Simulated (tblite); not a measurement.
# Al2H2Se2Cl4 ((Cl2Al-mu-SeH)2) at GFN1-xTB (GBSA benzene)

What is the vertical electron affinity of Al2H2Se2Cl4 ((Cl2Al-mu-SeH)2) at GFN1-xTB (GBSA benzene)? The job is set up through a Python script.

Program for the calculation: tblite 0.8.0.

3 further runs of the same task are left out: 3 set aside as unsound or not needed.

**1. Starting point**

The species is Al2H2Se2Cl4 (10 atoms), meant as a singlet with charge 0. The shape comes from GFN2-xTB, which is rough for such elements, and wasn't checked as a minimum.

Bond lengths: Al1–Cl2 2.023 Å, Al1–Cl3 2.026 Å, Al1–Se4 2.571 Å, Se4–Al5 2.571 Å, Al5–Cl6 2.026 Å, Al5–Cl7 2.023 Å, Al1–Se8 2.571 Å, Al5–Se8 2.571 Å, Se4–H9 1.450 Å, Se8–H10 1.448 Å. Some angles: Cl2–Al1–Cl3 134.1°, Cl2–Al1–Se4 103.7°, Cl2–Al1–Se8 104.0°, Cl3–Al1–Se4 106.1°, Cl3–Al1–Se8 105.9°, Se4–Al1–Se8 97.4°, Al1–Se4–Al5 80.7°, Se4–Al5–Cl6 106.1°, Se4–Al5–Cl7 103.8°, Se4–Al5–Se8 97.4°.

**2. The response to a field at GFN1-xTB (GBSA benzene)**

Input file script.py:

```python
"""GFN1-xTB finite-field polarizability"""
import json
import numpy as np
from tblite.interface import Calculator
from tblite.library import ffi

symbols = ["Al", "Cl", "Cl", "Se", "Al", "Cl", "Cl", "Se", "H", "H"]
numbers = np.array([13, 17, 17, 34, 13, 17, 17, 34, 1, 1])
positions = np.array([  # bohr
    [2.618045, -0.428288, 1.815176],
    [4.968846, 2.584087, 1.670707],
    [2.720469, -3.800560, 3.624816],
    [1.752626, -1.435455, -2.858135],
    [-1.967129, 1.570759, -1.998801],
    [-5.138354, -0.373240, -2.905038],
    [-0.596284, 5.011459, -2.948880],
    [-1.714057, 1.511271, 2.853392],
    [0.403702, -3.789959, -2.476656],
    [-3.047864, -0.850093, 3.223438],
])

def dipole(field):
    calc = Calculator("GFN1-xTB", numbers, positions, charge=0, uhf=0)
    calc.set("verbosity", 0)
    calc.set("accuracy", 0.01)
    calc.add("gbsa-solvation", "benzene")
    calc.add("electric-field", ffi.new("double[3]", list(field)))
    return calc.singlepoint()

F = 0.0005  # field step, atomic units
sp = dipole([0.0, 0.0, 0.0])
alpha = np.array([(dipole(F * v).get('dipole') - dipole(-F * v).get('dipole')) / (2 * F) for v in np.eye(3)])
print(f"E = {sp.get('energy'):.8f} Eh")
print("polarizability tensor (bohr^3)")
for row in alpha:
    print("".join(f"{v:12.4f}" for v in row))
w = np.linalg.eigvalsh((alpha + alpha.T) / 2)
print("principal values", np.round(w, 3), " isotropic %.3f" % w.mean())
out = {k: np.asarray(sp.get(k)).tolist() for k in ("energy", "gradient", "charges", "dipole", "orbital-energies", "orbital-occupations")}
out.update(symbols=symbols, positions=(positions * 0.529177210903).tolist(), alpha=alpha.tolist())
json.dump(out, open("results.json", "w"))
```

Command:

```bash
$ python script.py
```

Output:

```text
E = -27.81506519 Eh
polarizability tensor (bohr^3)
    251.0332      8.6809     13.7198
      8.6811    255.1105    -12.3439
     13.7203    -12.3440    235.5254
principal values [220.902 258.607 262.16 ]  isotropic 247.223
```

Wall time 0.26 s (1 thread of Arm Neoverse V1, shared host).

**3. The doublet anion**

Changes to script.py since step 2:

```diff
@@ -1,2 +1 @@
-"""GFN1-xTB finite-field polarizability"""
 import json
@@ -22,3 +21,3 @@
 def dipole(field):
-    calc = Calculator("GFN1-xTB", numbers, positions, charge=0, uhf=0)
+    calc = Calculator("GFN1-xTB", numbers, positions, charge=-1, uhf=1)
     calc.set("verbosity", 0)
@@ -30,5 +29,5 @@
 F = 0.0005  # field step, atomic units
-sp = dipole([0.0, 0.0, 0.0])
+wfn = dipole([0.0, 0.0, 0.0])
 alpha = np.array([(dipole(F * v).get('dipole') - dipole(-F * v).get('dipole')) / (2 * F) for v in np.eye(3)])
-print(f"E = {sp.get('energy'):.8f} Eh")
+print(f"E = {wfn.get('energy'):.8f} Eh")
 print("polarizability tensor (bohr^3)")
@@ -38,3 +37,3 @@
 print("principal values", np.round(w, 3), " isotropic %.3f" % w.mean())
-out = {k: np.asarray(sp.get(k)).tolist() for k in ("energy", "gradient", "charges", "dipole", "orbital-energies", "orbital-occupations")}
+out = {k: np.asarray(wfn.get(k)).tolist() for k in ("energy", "gradient", "charges", "dipole", "orbital-energies", "orbital-occupations")}
 out.update(symbols=symbols, positions=(positions * 0.529177210903).tolist(), alpha=alpha.tolist())
```

Command:

```bash
$ python script.py
```

Output:

```text
E = -28.04860298 Eh
polarizability tensor (bohr^3)
    427.8301    -75.7884    160.4222
    -75.8163    280.8147    -73.1691
    160.4377    -73.1554    363.4693
principal values [228.231 249.431 594.452]  isotropic 357.371
```

Run time: 0.28 s. Hardware: 1 thread of Arm Neoverse V1, shared host.

**4. Outcome**

At GFN1-xTB (GBSA benzene):

```
                                            quantity         value
                   singlet Al2H2Se2Cl4: total energy  -27.81507 Eh
                  singlet Al2H2Se2Cl4: dipole moment        2.00 D
                    singlet Al2H2Se2Cl4: HOMO energy     -11.18 eV
                    singlet Al2H2Se2Cl4: LUMO energy      -7.10 eV
                  singlet Al2H2Se2Cl4: HOMO–LUMO gap       4.08 eV
       singlet Al2H2Se2Cl4: largest force on an atom    2.645 eV/Å
     singlet Al2H2Se2Cl4: mean static polarisability   247.2 bohr³
                         doublet anion: total energy  -28.04860 Eh
doublet anion: HOMO energy (as the program lists it)      -5.61 eV
doublet anion: LUMO energy (as the program lists it)      -5.49 eV
             doublet anion: largest force on an atom    3.436 eV/Å
           doublet anion: mean static polarisability   357.4 bohr³
   vertical electron affinity (to the doublet anion)      6.355 eV
```

What this shows: At fixed nuclei the extra electron is bound by 6.35 eV (147 kcal/mol). The largest force (singlet Al2H2Se2Cl4) is 2.65 eV/Å: the shape isn't a stationary point for this species at this level. A minimal valence basis can't be trusted even for the sign of an electron affinity. No empirical shift is applied, and without it xTB methods put this difference several eV too high. Mulliken charges (doublet anion) run from -0.32 on Cl6 to +0.16 on Al1.
